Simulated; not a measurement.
# B2Ru: which structure is lowest, part 2 of 3

Aim: relax 2 candidate structures of B2Ru by the same steps and rank them by energy.

DFT PBE, scalar-relativistic, plane waves, PAW. The steps go on from the part before.

## Step 7: Rough relaxation on the coarse mesh (candidate B)

Contents of input.yaml:

```yaml
crystal:
  lattice:
    - [3.4353146498, 0.0, 0.0]
    - [0.0, 3.4353146498, 0.0]
    - [0.0, 0.0, 2.2630352274]
  atoms:
    - { symbol: B, position: [0.0, 0.5, 0.5] }
    - { symbol: B, position: [0.5, 0.0, 0.5] }
    - { symbol: Ru, position: [0.0, 0.0, 0.0] }
basis:
  ecutwfc: 420
kpoints:
  mp_grid: { grid: [6, 6, 8] }
hamiltonian:
  xc: pbe
scf:
  occupations: { method: gaussian, width: 0.1 }
  lower_state_search: "off"
output:
  forces: true
  stress: true
  eigenvalues: true
relax:
  adjacent_minimum: "off"
  f_tol: 0.04
  max_steps: 70
  cell: { stress_tol: 0.4 }
```

The run is started by

```sh
dft run input.yaml --threads 1 --pin off --max-ram 2560MiB --backend cpu --events-out ev --progress --plain --runs-dir out
```

The log of the run:

```text
Warning: RAYON_NUM_THREADS=1 ignored (pool sized by the plan → 1); use --threads N
[... 9 set-up lines as earlier in the session ...]
Crystal: 3 atoms, lattice volume = 26.707 Å³
Basis set: ecut = 420 eV, 507 PW (Γ), exchange–correlation on 48×48×32 points (8 copies of the dense FFT grid, shifted against one another)
Bands: 15, of which v1, the nominal top of the filled ones, is band 11 counted from 1 (10 counted from 0)
Symmetry: 16 space group operations
Space group: P4/mmm (ITA 123), of the structure as read, at distance tolerance 3.0e-5 Å
k-points: 50 of 288
[... 8 set-up lines as earlier in the session ...]
SCF iter   1: F=—  HF=-6187.225766 eV  |F-HF|=—  |Δ(HF+E_count)|=         —  Δρ=2.09e-2  dr2=1.49e-1  ethr=1.77e-3  ⟨swp⟩=5.6  Hψ=4147  notcnv=0
preconditioner: auto → none  [metal: Δε(μ)=0.092 eV  Ē_g=9.616 eV  σ=0.100 eV  W_gap=0.41  n_scr=8 (ndim 8)  ℏωp=26.9 eV  f_vac=0.000  D(μ)=0.90/eV (n_scr^D=4)  sad-step TF]
SCF iter   2: F=—  HF=-6187.200072 eV  |F-HF|=—  |Δ(HF+E_count)|=   2.57e-2  Δρ=1.21e-2  dr2=5.45e-2  ethr=6.76e-4  ⟨swp⟩=1.2  Hψ=1163  notcnv=0  defer=2
SCF iter   3: F=—  HF=-6187.187305 eV  |F-HF|=—  |Δ(HF+E_count)|=   1.28e-2  Δρ=8.47e-4  dr2=1.16e-4  ethr=2.48e-4  ⟨swp⟩=2.0  Hψ=1154  notcnv=0  defer=2
SCF iter   4: F=—  HF=-6187.187329 eV  |F-HF|=—  |Δ(HF+E_count)|=   2.38e-5  Δρ=1.83e-4  dr2=3.75e-6  ethr=5.25e-7  ⟨swp⟩=2.1  Hψ=1279  notcnv=0  defer=2
SCF iter   5: F=—  HF=-6187.187383 eV  |F-HF|=—  |Δ(HF+E_count)|=   5.39e-5  Δρ=4.55e-5  dr2=3.71e-7  ethr=1.70e-8  ⟨swp⟩=2.0  Hψ=1282  notcnv=0  defer=4
SCF iter   6: F=-6187.187383 eV  HF=-6187.187383 eV  |F-HF|=3.59e-10  |Δ(HF+E_count)|=   2.20e-7  Δρ=6.50e-6  dr2=3.48e-9  ethr=4.55e-10  ⟨swp⟩=6.6  Hψ=3651  notcnv=0
SCF 1 converged in 6 iterations: F = -6187.187383 eV  dr2 = 3.48e-9
relax step   1: F+E_penalty+E_count = -6187.18738277 eV  Δ(F+E_penalty+E_count) = +0.000e0 eV  max|allowed force component| = 4.602e-30 eV/Å  Δτ_max = 0.0000 Å  P = +81.386 GPa  Ω = 26.707 Å³  (6 SCF iters, dr2 threshold 1.00e-7 eV, accepted)
Crystal: 3 atoms, lattice volume = 28.485 Å³
Basis set: ecut = 420 eV, 523 PW (Γ), exchange–correlation on 48×48×32 points (8 copies of the dense FFT grid, shifted against one another)
[... 2 set-up lines as earlier in the session ...]
iter 1 solved again at ethr=1.25e-4 eV; its pass at ethr=3.10e-3 eV (dr2=2.75e-2 eV) is discarded
SCF iter   1: F=—  HF=-6188.311569 eV  |F-HF|=—  |Δ(HF+E_count)|=         —  Δρ=1.12e-2  dr2=2.89e-2  ethr=1.25e-4  ⟨swp⟩=1.6  Hψ=4882  notcnv=0
preconditioner: auto → none  [metal: Δε(μ)=0.076 eV  Ē_g=9.037 eV  σ=0.100 eV  W_gap=0.41  n_scr=8 (ndim 8)  ℏωp=26.0 eV  f_vac=0.000  D(μ)=1.25/eV (n_scr^D=10)]
SCF iter   2: F=—  HF=-6188.302045 eV  |F-HF|=—  |Δ(HF+E_count)|=   9.52e-3  Δρ=4.23e-3  dr2=3.84e-3  ethr=1.25e-4  ⟨swp⟩=2.4  Hψ=1061  notcnv=0
SCF iter   3: F=—  HF=-6188.301029 eV  |F-HF|=—  |Δ(HF+E_count)|=   1.02e-3  Δρ=4.69e-4  dr2=2.86e-5  ethr=1.75e-5  ⟨swp⟩=2.2  Hψ=1106  notcnv=0
SCF iter   4: F=—  HF=-6188.301066 eV  |F-HF|=—  |Δ(HF+E_count)|=   3.71e-5  Δρ=9.54e-5  dr2=1.58e-6  ethr=1.30e-7  ⟨swp⟩=2.2  Hψ=1242  notcnv=0
iter 5 did not close the SCF: its close was put off for the readings that it lacked (scf_convergence_deferred on its scf_iter line)
SCF iter   5: F=-6188.301066 eV  HF=-6188.301066 eV  |F-HF|=2.65e-8  |Δ(HF+E_count)|=   3.25e-7  Δρ=2.39e-5  dr2=1.02e-7  ethr=7.16e-9  ⟨swp⟩=2.3  Hψ=1263  notcnv=0
SCF iter   6: F=-6188.301066 eV  HF=-6188.301066 eV  |F-HF|=2.53e-10  |Δ(HF+E_count)|=   2.27e-8  Δρ=2.91e-6  dr2=1.74e-9  ethr=4.64e-10  ⟨swp⟩=2.5  Hψ=2735  notcnv=0
SCF 2 converged in 6 iterations: F = -6188.301066 eV  dr2 = 1.74e-9
relax step   2: F+E_penalty+E_count = -6188.30106607 eV  Δ(F+E_penalty+E_count) = -1.114e0 eV  max|allowed force component| = 1.611e-30 eV/Å  Δτ_max = 0.0000 Å  P = +43.565 GPa  Ω = 28.485 Å³  energy of the carried Pulay correction = -2.910e-3 eV  (6 SCF iters, dr2 threshold 3.00e-7 eV, accepted)
Crystal: 3 atoms, lattice volume = 30.063 Å³
Basis set: ecut = 420 eV, 573 PW (Γ), exchange–correlation on 48×48×32 points (8 copies of the dense FFT grid, shifted against one another)
iter 1 solved again at ethr=9.22e-5 eV; its pass at ethr=3.10e-3 eV (dr2=2.03e-2 eV) is discarded
SCF iter   1: F=—  HF=-6188.897178 eV  |F-HF|=—  |Δ(HF+E_count)|=         —  Δρ=9.45e-3  dr2=2.16e-2  ethr=9.22e-5  ⟨swp⟩=1.7  Hψ=4998  notcnv=0
preconditioner: auto → Kerker (q_TF=auto, 2.590 Å⁻¹)  [metal: Δε(μ)=0.081 eV  Ē_g=8.597 eV  σ=0.100 eV  W_gap=0.41  n_scr=10 (ndim 8)  ℏωp=25.3 eV  f_vac=0.000  D(μ)=0.84/eV (n_scr^D=4)]
SCF iter   2: F=—  HF=-6188.892427 eV  |F-HF|=—  |Δ(HF+E_count)|=   4.75e-3  Δρ=5.22e-3  dr2=8.84e-3  ethr=9.22e-5  ⟨swp⟩=1.1  Hψ=753  notcnv=0
SCF iter   3: F=—  HF=-6188.889702 eV  |F-HF|=—  |Δ(HF+E_count)|=   2.72e-3  Δρ=2.38e-3  dr2=2.13e-3  ethr=4.02e-5  ⟨swp⟩=2.8  Hψ=1276  notcnv=0
SCF iter   4: F=—  HF=-6188.889241 eV  |F-HF|=—  |Δ(HF+E_count)|=   4.61e-4  Δρ=7.75e-4  dr2=2.76e-4  ethr=9.68e-6  ⟨swp⟩=2.6  Hψ=1163  notcnv=0
SCF iter   5: F=—  HF=-6188.889205 eV  |F-HF|=—  |Δ(HF+E_count)|=   3.58e-5  Δρ=2.05e-4  dr2=8.70e-6  ethr=1.25e-6  ⟨swp⟩=2.3  Hψ=1072  notcnv=0
SCF iter   6: F=—  HF=-6188.889215 eV  |F-HF|=—  |Δ(HF+E_count)|=   1.01e-5  Δρ=4.59e-5  dr2=6.43e-7  ethr=3.96e-8  ⟨swp⟩=2.0  Hψ=1036  notcnv=0
SCF iter   7: F=-6188.889216 eV  HF=-6188.889216 eV  |F-HF|=2.38e-8  |Δ(HF+E_count)|=   7.72e-7  Δρ=8.48e-6  dr2=1.76e-8  ethr=1.36e-9  ⟨swp⟩=5.5  Hψ=3356  notcnv=0
SCF 3 converged in 7 iterations: F = -6188.889216 eV  dr2 = 1.76e-8
relax step   3: F+E_penalty+E_count = -6188.88921581 eV  Δ(F+E_penalty+E_count) = -5.881e-1 eV  max|allowed force component| = 3.944e-31 eV/Å  Δτ_max = 0.0000 Å  P = +18.086 GPa  Ω = 30.063 Å³  energy of the carried Pulay correction = -5.365e-3 eV  (7 SCF iters, dr2 threshold 3.00e-7 eV, accepted)
Crystal: 3 atoms, lattice volume = 30.798 Å³
Basis set: ecut = 420 eV, 613 PW (Γ), exchange–correlation on 48×48×32 points (8 copies of the dense FFT grid, shifted against one another)
iter 1 solved again at ethr=6.93e-5 eV; its pass at ethr=3.10e-3 eV (dr2=1.53e-2 eV) is discarded
SCF iter   1: F=—  HF=-6189.133866 eV  |F-HF|=—  |Δ(HF+E_count)|=         —  Δρ=7.59e-3  dr2=1.60e-2  ethr=6.93e-5  ⟨swp⟩=1.5  Hψ=4896  notcnv=0
preconditioner: auto → none  [insulator: Δε(μ)=0.119 eV  Ē_g=8.365 eV  σ=0.100 eV  W_gap=0.51  n_scr=6 (ndim 8)  ℏωp=25.0 eV  f_vac=0.000  D(μ)=0.73/eV (n_scr^D=4)  ε∞_Penn≈10.0]
SCF iter   2: F=—  HF=-6189.128916 eV  |F-HF|=—  |Δ(HF+E_count)|=   4.95e-3  Δρ=2.41e-3  dr2=8.84e-4  ethr=6.93e-5  ⟨swp⟩=2.3  Hψ=1081  notcnv=0
SCF iter   3: F=—  HF=-6189.128751 eV  |F-HF|=—  |Δ(HF+E_count)|=   1.65e-4  Δρ=5.30e-4  dr2=2.45e-5  ethr=4.02e-6  ⟨swp⟩=2.3  Hψ=1201  notcnv=0
SCF iter   4: F=—  HF=-6189.128679 eV  |F-HF|=—  |Δ(HF+E_count)|=   7.19e-5  Δρ=8.43e-5  dr2=1.12e-6  ethr=1.11e-7  ⟨swp⟩=2.4  Hψ=1237  notcnv=0
iter 5 did not close the SCF: its close was put off for the readings that it lacked (scf_convergence_deferred on its scf_iter line)
SCF iter   5: F=-6189.128679 eV  HF=-6189.128679 eV  |F-HF|=3.22e-9  |Δ(HF+E_count)|=   2.22e-8  Δρ=1.10e-5  dr2=2.30e-8  ethr=5.09e-9  ⟨swp⟩=2.5  Hψ=1232  notcnv=0
SCF iter   6: F=-6189.128679 eV  HF=-6189.128679 eV  |F-HF|=4.55e-12  |Δ(HF+E_count)|=   4.92e-9  Δρ=1.40e-6  dr2=2.83e-10  ethr=1.04e-10  ⟨swp⟩=2.1  Hψ=2474  notcnv=0
SCF 4 converged in 6 iterations: F = -6189.128679 eV  dr2 = 2.83e-10
relax step   4: F+E_penalty+E_count = -6189.12867924 eV  Δ(F+E_penalty+E_count) = -2.395e-1 eV  max|allowed force component| = 9.532e-31 eV/Å  Δτ_max = 0.0000 Å  P = +5.242 GPa  Ω = 30.798 Å³  energy of the carried Pulay correction = -6.543e-3 eV  (6 SCF iters, dr2 threshold 3.00e-7 eV, accepted)
Crystal: 3 atoms, lattice volume = 31.111 Å³
Basis set: ecut = 420 eV, 629 PW (Γ), exchange–correlation on 48×48×32 points (8 copies of the dense FFT grid, shifted against one another)
iter 1 solved again at ethr=2.16e-5 eV; its pass at ethr=3.10e-3 eV (dr2=4.75e-3 eV) is discarded
SCF iter   1: F=—  HF=-6189.161643 eV  |F-HF|=—  |Δ(HF+E_count)|=         —  Δρ=3.95e-3  dr2=4.90e-3  ethr=2.16e-5  ⟨swp⟩=1.6  Hψ=4927  notcnv=0
preconditioner: auto → none  [metal: Δε(μ)=0.104 eV  Ē_g=8.263 eV  σ=0.100 eV  W_gap=0.46  n_scr=6 (ndim 8)  ℏωp=24.9 eV  f_vac=0.000  D(μ)=0.84/eV (n_scr^D=4)]
SCF iter   2: F=—  HF=-6189.160284 eV  |F-HF|=—  |Δ(HF+E_count)|=   1.36e-3  Δρ=1.30e-3  dr2=2.57e-4  ethr=2.16e-5  ⟨swp⟩=2.5  Hψ=1073  notcnv=0
SCF iter   3: F=—  HF=-6189.160186 eV  |F-HF|=—  |Δ(HF+E_count)|=   9.81e-5  Δρ=3.18e-4  dr2=7.95e-6  ethr=1.17e-6  ⟨swp⟩=2.2  Hψ=1098  notcnv=0
SCF iter   4: F=—  HF=-6189.160189 eV  |F-HF|=—  |Δ(HF+E_count)|=   2.77e-6  Δρ=4.40e-5  dr2=3.28e-7  ethr=3.61e-8  ⟨swp⟩=2.4  Hψ=1234  notcnv=0
iter 5 did not close the SCF: its close was put off for the readings that it lacked (scf_convergence_deferred on its scf_iter line)
SCF iter   5: F=-6189.160189 eV  HF=-6189.160189 eV  |F-HF|=3.55e-10  |Δ(HF+E_count)|=   6.97e-9  Δρ=5.28e-6  dr2=4.77e-9  ethr=1.49e-9  ⟨swp⟩=2.5  Hψ=1199  notcnv=0
SCF iter   6: F=-6189.160189 eV  HF=-6189.160189 eV  |F-HF|=1.12e-10  |Δ(HF+E_count)|=   1.69e-9  Δρ=1.04e-6  dr2=2.66e-10  ethr=2.17e-11  ⟨swp⟩=1.7  Hψ=2216  notcnv=0
SCF 5 converged in 6 iterations: F = -6189.160189 eV  dr2 = 2.66e-10
relax step   5: F+E_penalty+E_count = -6189.16018900 eV  Δ(F+E_penalty+E_count) = -3.151e-2 eV  max|allowed force component| = 2.794e-31 eV/Å  Δτ_max = 0.0000 Å  P = -0.176 GPa  Ω = 31.111 Å³  energy of the carried Pulay correction = -7.057e-3 eV  (6 SCF iters, dr2 threshold 3.00e-7 eV, accepted)
Basis set: ecut = 420 eV, 629 PW (Γ), exchange–correlation on 48×48×36 points (8 copies of the dense FFT grid, shifted against one another)
[... 1 set-up line as earlier in the session ...]
iter 1 solved again at ethr=4.47e-7 eV; its pass at ethr=3.10e-3 eV (dr2=9.82e-5 eV) is discarded
SCF iter   1: F=—  HF=-6189.188132 eV  |F-HF|=—  |Δ(HF+E_count)|=         —  Δρ=1.49e-3  dr2=7.66e-5  ethr=4.47e-7  ⟨swp⟩=2.9  Hψ=5791  notcnv=0
preconditioner: auto → none  [metal: Δε(μ)=0.108 eV  Ē_g=8.267 eV  σ=0.100 eV  W_gap=0.47  n_scr=6 (ndim 8)  ℏωp=24.9 eV  f_vac=0.000  D(μ)=0.82/eV (n_scr^D=4)]
SCF iter   2: F=—  HF=-6189.188472 eV  |F-HF|=—  |Δ(HF+E_count)|=   3.40e-4  Δρ=7.35e-4  dr2=1.64e-5  ethr=3.48e-7  ⟨swp⟩=2.1  Hψ=1308  notcnv=0
SCF iter   3: F=—  HF=-6189.188582 eV  |F-HF|=—  |Δ(HF+E_count)|=   1.10e-4  Δρ=9.96e-5  dr2=5.81e-7  ethr=7.45e-8  ⟨swp⟩=2.0  Hψ=1049  notcnv=0
SCF iter   4: F=—  HF=-6189.188585 eV  |F-HF|=—  |Δ(HF+E_count)|=   2.66e-6  Δρ=1.15e-5  dr2=9.25e-9  ethr=2.64e-9  ⟨swp⟩=2.3  Hψ=1256  notcnv=0
iter 5 did not close the SCF: its close was put off for the readings that it lacked (scf_convergence_deferred on its scf_iter line)
SCF iter   5: F=-6189.188585 eV  HF=-6189.188585 eV  |F-HF|=2.68e-10  |Δ(HF+E_count)|=   1.79e-8  Δρ=1.30e-6  dr2=4.72e-10  ethr=4.20e-11  ⟨swp⟩=2.0  Hψ=1140  notcnv=0
SCF iter   6: F=-6189.188585 eV  HF=-6189.188585 eV  |F-HF|=1.64e-11  |Δ(HF+E_count)|=  1.09e-11  Δρ=2.80e-7  dr2=3.68e-12  ethr=2.14e-12  ⟨swp⟩=2.5  Hψ=2701  notcnv=0
SCF 6 converged in 6 iterations: F = -6189.188585 eV  dr2 = 3.68e-12
relax step   6: F+E_penalty+E_count = -6189.18858496 eV  Δ(F+E_penalty+E_count) = -2.840e-2 eV  max|allowed force component| = 2.465e-31 eV/Å  Δτ_max = 0.0000 Å  P = +0.866 GPa  Ω = 31.111 Å³  stress off target by 2.82e0 GPa  SCF on the basis re-selected at this cell (its energy is not comparable with the rows above)  (6 SCF iters)
basis re-selected at this cell: Δ(F+E_penalty+E_count) = -2.840e-2 eV, ΔP = +1.043 GPa vs the last step (what re-selecting the basis moved, of the pressure what is left beyond the Pulay correction that the steps carried, after the strain that the cell walked since its last selection, with what the two solves' SCF thresholds leave and, on support functions, any second-order correction that the steps lacked; it is no measure of the basis error at this ecutwfc). The dense FFT grid was sized anew with the basis: this SCF ran on 24×24×18 points, the steps before it on 24×24×16, so part of this shift can come from that change (see relax.cell in the input reference). This SCF's stress stands 2.82e0 GPa from its target on what of the cell is left free (relax.cell.stress_tol is 4.00e-1 GPa) and its largest allowed force component is 2.47e-31 eV/Å (relax.f_tol is 4.00e-2 eV/Å): not within both, so this SCF does not close the relaxation
Crystal: 3 atoms, lattice volume = 31.143 Å³
Basis set: ecut = 420 eV, 613 PW (Γ), exchange–correlation on 48×48×36 points (8 copies of the dense FFT grid, shifted against one another)
iter 1 solved again at ethr=2.23e-6 eV; its pass at ethr=3.10e-3 eV (dr2=4.91e-4 eV) is discarded
SCF iter   1: F=—  HF=-6189.190397 eV  |F-HF|=—  |Δ(HF+E_count)|=         —  Δρ=1.09e-3  dr2=4.92e-4  ethr=2.23e-6  ⟨swp⟩=2.3  Hψ=4558  notcnv=0
preconditioner: auto → none  [metal: Δε(μ)=0.076 eV  Ē_g=8.250 eV  σ=0.100 eV  W_gap=0.38  n_scr=6 (ndim 8)  ℏωp=24.9 eV  f_vac=0.000  D(μ)=0.92/eV (n_scr^D=4)]
SCF iter   2: F=—  HF=-6189.190291 eV  |F-HF|=—  |Δ(HF+E_count)|=   1.06e-4  Δρ=3.35e-4  dr2=2.50e-5  ethr=2.23e-6  ⟨swp⟩=2.6  Hψ=1120  notcnv=0
SCF iter   3: F=—  HF=-6189.190311 eV  |F-HF|=—  |Δ(HF+E_count)|=   1.93e-5  Δρ=8.37e-5  dr2=7.40e-7  ethr=1.13e-7  ⟨swp⟩=2.4  Hψ=1170  notcnv=0
iter 4 did not close the SCF: its close was put off for the readings that it lacked (scf_convergence_deferred on its scf_iter line)
SCF iter   4: F=-6189.190311 eV  HF=-6189.190311 eV  |F-HF|=3.95e-9  |Δ(HF+E_count)|=   1.73e-7  Δρ=1.10e-5  dr2=1.87e-8  ethr=3.37e-9  ⟨swp⟩=2.2  Hψ=1115  notcnv=0
iter 5 did not close the SCF: its close was put off for the readings that it lacked (scf_convergence_deferred on its scf_iter line)
SCF iter   5: F=-6189.190311 eV  HF=-6189.190311 eV  |F-HF|=1.35e-10  |Δ(HF+E_count)|=   3.53e-9  Δρ=1.42e-6  dr2=2.99e-10  ethr=8.52e-11  ⟨swp⟩=2.6  Hψ=1265  notcnv=0
SCF iter   6: F=-6189.190311 eV  HF=-6189.190311 eV  |F-HF|=5.46e-12  |Δ(HF+E_count)|=  1.76e-10  Δρ=3.41e-7  dr2=1.24e-11  ethr=1.36e-12  ⟨swp⟩=1.1  Hψ=2058  notcnv=0
SCF 7 converged in 6 iterations: F = -6189.190311 eV  dr2 = 1.24e-11
relax step   7: F+E_penalty+E_count = -6189.19031078 eV  Δ(F+E_penalty+E_count) = -1.726e-3 eV  max|allowed force component| = 1.101e-30 eV/Å  Δτ_max = 0.0000 Å  P = +0.053 GPa  Ω = 31.143 Å³  energy of the carried Pulay correction = -4.893e-5 eV  (6 SCF iters, dr2 threshold 3.00e-7 eV, accepted)
iter 1 solved again at ethr=4.20e-8 eV; its pass at ethr=3.10e-3 eV (dr2=9.25e-6 eV) is discarded
SCF iter   1: F=—  HF=-6189.190329 eV  |F-HF|=—  |Δ(HF+E_count)|=         —  Δρ=2.28e-5  dr2=2.02e-8  ethr=4.20e-8  ⟨swp⟩=3.6  Hψ=6215  notcnv=0
preconditioner: auto → none  [metal: Δε(μ)=0.078 eV  Ē_g=8.253 eV  σ=0.100 eV  W_gap=0.38  n_scr=6 (ndim 8)  ℏωp=24.9 eV  f_vac=0.000  D(μ)=0.91/eV (n_scr^D=4)]
SCF iter   2: F=—  HF=-6189.190354 eV  |F-HF|=—  |Δ(HF+E_count)|=   2.51e-5  Δρ=1.05e-5  dr2=3.75e-9  ethr=9.19e-11  ⟨swp⟩=2.1  Hψ=1314  notcnv=0
iter 3 did not close the SCF: its close was put off for the readings that it lacked (scf_convergence_deferred on its scf_iter line)
SCF iter   3: F=-6189.190354 eV  HF=-6189.190354 eV  |F-HF|=5.53e-10  |Δ(HF+E_count)|=   3.63e-8  Δρ=1.29e-6  dr2=7.08e-11  ethr=1.70e-11  ⟨swp⟩=2.1  Hψ=1111  notcnv=0
iter 4 did not close the SCF: its close was put off for the readings that it lacked (scf_convergence_deferred on its scf_iter line)
SCF iter   4: F=-6189.190354 eV  HF=-6189.190354 eV  |F-HF|=1.64e-11  |Δ(HF+E_count)|=  5.48e-10  Δρ=2.36e-7  dr2=3.19e-12  ethr=1.00e-12  ⟨swp⟩=2.0  Hψ=1099  notcnv=0
iter 5 did not close the SCF: its close was put off for the readings that it lacked (scf_convergence_deferred on its scf_iter line)
SCF iter   5: F=-6189.190354 eV  HF=-6189.190354 eV  |F-HF|=9.09e-13  |Δ(HF+E_count)|=  1.64e-11  Δρ=3.39e-8  dr2=2.54e-13  ethr=1.00e-12  ⟨swp⟩=1.0  Hψ=750  notcnv=0
iter 6 did not close the SCF: its close was put off for the readings that it lacked (scf_convergence_deferred on its scf_iter line)
SCF iter   6: F=-6189.190354 eV  HF=-6189.190354 eV  |F-HF|=0.00e0  |Δ(HF+E_count)|=  1.82e-12  Δρ=8.87e-9  dr2=5.91e-15  ethr=1.00e-12  ⟨swp⟩=1.0  Hψ=750  notcnv=0
SCF iter   7: F=-6189.190354 eV  HF=-6189.190354 eV  |F-HF|=1.82e-12  |Δ(HF+E_count)|=  1.82e-12  Δρ=1.69e-9  dr2=6.37e-16  ethr=1.00e-12  ⟨swp⟩=1.1  Hψ=1712  notcnv=0
SCF 8 converged in 7 iterations: F = -6189.190354 eV  dr2 = 6.37e-16
relax step   8: F+E_penalty+E_count = -6189.19035378 eV  Δ(F+E_penalty+E_count) = -4.300e-5 eV  max|allowed force component| = 1.282e-30 eV/Å  Δτ_max = 0.0000 Å  P = +0.052 GPa  Ω = 31.143 Å³  stress off target by 3.16e-1 GPa  SCF on the basis re-selected at this cell (its energy is not comparable with the rows above)  (7 SCF iters)
basis re-selected at this cell: Δ(F+E_penalty+E_count) = -4.300e-5 eV, ΔP = -0.002 GPa vs the last step (what re-selecting the basis moved, of the pressure what is left beyond the Pulay correction that the steps carried, after the strain that the cell walked since its last selection, with what the two solves' SCF thresholds leave and, on support functions, any second-order correction that the steps lacked; it is no measure of the basis error at this ecutwfc). This SCF's stress stands 3.16e-1 GPa from its target on what of the cell is left free (relax.cell.stress_tol is 4.00e-1 GPa) and its largest allowed force component is 1.28e-30 eV/Å (relax.f_tol is 4.00e-2 eV/Å): within both
SCF converged after 7 iterations
Free energy (F): -6189.190354 eV
Harris-Foulkes:  -6189.190354 eV  (|F-HF|=1.82e-12)
Internal energy: -6189.185780 eV  (E = F + TS)
E sigma→0 (E₀):  -6189.188067 eV
Entropy (-TS):   -0.004574 eV (-1.525 meV/atom)
Fermi energy:    15.002001 eV
--- Per-component energies (eV) ---
  E_band       = -149.465498
  E_kinetic    = 605.946811
  E_local      = -1999.398024  (includes V_loc(G=0)·N_el)
  E_nonlocal   = 366.874513
  E_hartree    = 708.904377
  E_xc         = -253.310486
  E_vxc        = -313.688855  (∫ρ·V_xc dr)
  E_paw        = -3617.884206  (= ΣΔE_a)
  E_vpaw       = -227.008500  (= ΣTr[D̂ρ^β])
  E_aug_tail   = -0.000198  (compensation charges beyond the density's cutoff)
  E_ewald      = -2000.318567
  E_smearing   = -0.004574  (= −TS)
  E_closure    = -0.000000  (closes the sum)
  Σ components = -6189.190354   (vs F -6189.190354, Δ=0.00e0)
--- Forces (eV/Å), atoms counted from 1 ---
  atom   1  B      0.00000000     0.00000000     0.00000000
  atom   2  B     -0.00000000     0.00000000     0.00000000
  atom   3  Ru    -0.00000000    -0.00000000     0.00000000
  max |Σ_I F_I| component: 1.04e-30 eV/Å
--- Stress (GPa, compression-positive) ---
       -0.080374       0.000000       0.000000
        0.000000      -0.080374       0.000000
        0.000000       0.000000       0.316007
  P = ⅓ Tr σ = 0.0518 GPa (0.518 kbar)
--- Band table (eV; the first three rows and the last of 50) ---
  k-point 0: bands = ["-58.3717", "-28.3481", "-28.3258", "-28.3258", "2.5209", "7.7427", "9.5254", "12.3888", "12.3888", "12.9885", "13.6010", "13.6010", "17.5769", "20.1830", "20.1830"]
  k-point 1: bands = ["-58.3619", "-28.4449", "-28.3139", "-28.3139", "2.8757", "7.8886", "9.8215", "10.9280", "10.9280", "13.0794", "15.1157", "15.1157", "16.6554", "19.0954", "20.6962"]
  k-point 2: bands = ["-58.3380", "-28.6742", "-28.2850", "-28.2850", "3.8615", "8.2847", "9.3467", "9.3467", "10.1404", "13.3084", "15.4951", "16.8964", "16.8964", "17.3288", "22.0807"]
  k-point 49: bands = ["-58.2988", "-28.9817", "-28.2970", "-28.2970", "6.4842", "6.4842", "11.2283", "11.7260", "11.7776", "12.7282", "12.7282", "13.6423", "15.0751", "19.6185", "19.6185"]
--- Relaxed structure (6 steps of the walk, 6 accepted, 2 SCFs on fresh bases) ---
  F+E_penalty+E_count = -6189.19035378 eV   max|allowed force component| = 1.282e-30 eV/Å   (the final SCF, on the basis selected at the relaxed cell)
  cell:  # Å, volume = 31.1427 Å³
    - [3.4115704219592935, 3.87350038368524e-34, 0.0]
    - [3.87350038368524e-34, 3.4115704219592935, 0.0]
    - [0.0, 0.0, 2.6757662769209456]
  atoms:
    - { symbol: B, position: [4.562393727711753e-36, 0.5, 0.5] }
    - { symbol: B, position: [0.5, -7.299829964339079e-38, 0.5] }
    - { symbol: Ru, position: [-4.3616484036924404e-36, -9.489778953640456e-37, 0.0] }
```

Wall time 11 s (1 thread of Arm Neoverse V2, shared host); peak memory 0.3 GiB.

The steps of the relaxation:

| step | E - E(step 1) (eV/cell) | largest force component (eV/Å) | pressure (GPa) | volume (Å³) |
| --- | --- | --- | --- | --- |
| 1 | 0.0000 | 0.0000 | 81.39 | 26.71 |
| 2 | -1.1137 | 0.0000 | 43.57 | 28.49 |
| 3 | -1.7018 | 0.0000 | 18.09 | 30.06 |
| 4 | -1.9413 | 0.0000 | 5.24 | 30.80 |
| 5 | -1.9728 | 0.0000 | -0.18 | 31.11 |
| 6 | -2.0012 | 0.0000 | 0.87 | 31.11 |
| 7 | -2.0029 | 0.0000 | 0.05 | 31.14 |
| 8 | -2.0030 | 0.0000 | 0.05 | 31.14 |

Step 1 is the start. Steps 6, 8 each repeat the geometry before them on a plane-wave basis chosen anew, so the energy can jump there without any move.

|  | before | after | change |
| --- | --- | --- | --- |
| a (Å) | 3.435 | 3.412 | -0.7 % |
| b (Å) | 3.435 | 3.412 | -0.7 % |
| c (Å) | 2.263 | 2.676 | +18.2 % |
| volume (Å³/atom) | 8.90 | 10.38 | +16.6 % |
| shortest distance (Å) | 2.057 | 2.168 | +5.4 % |
| space group (0.01 Å) | P4/mmm | P4/mmm | same |

The run keeps the 16 symmetry operations of the start, so it could not have lowered the symmetry.

(Continued in part 3 of 3.)
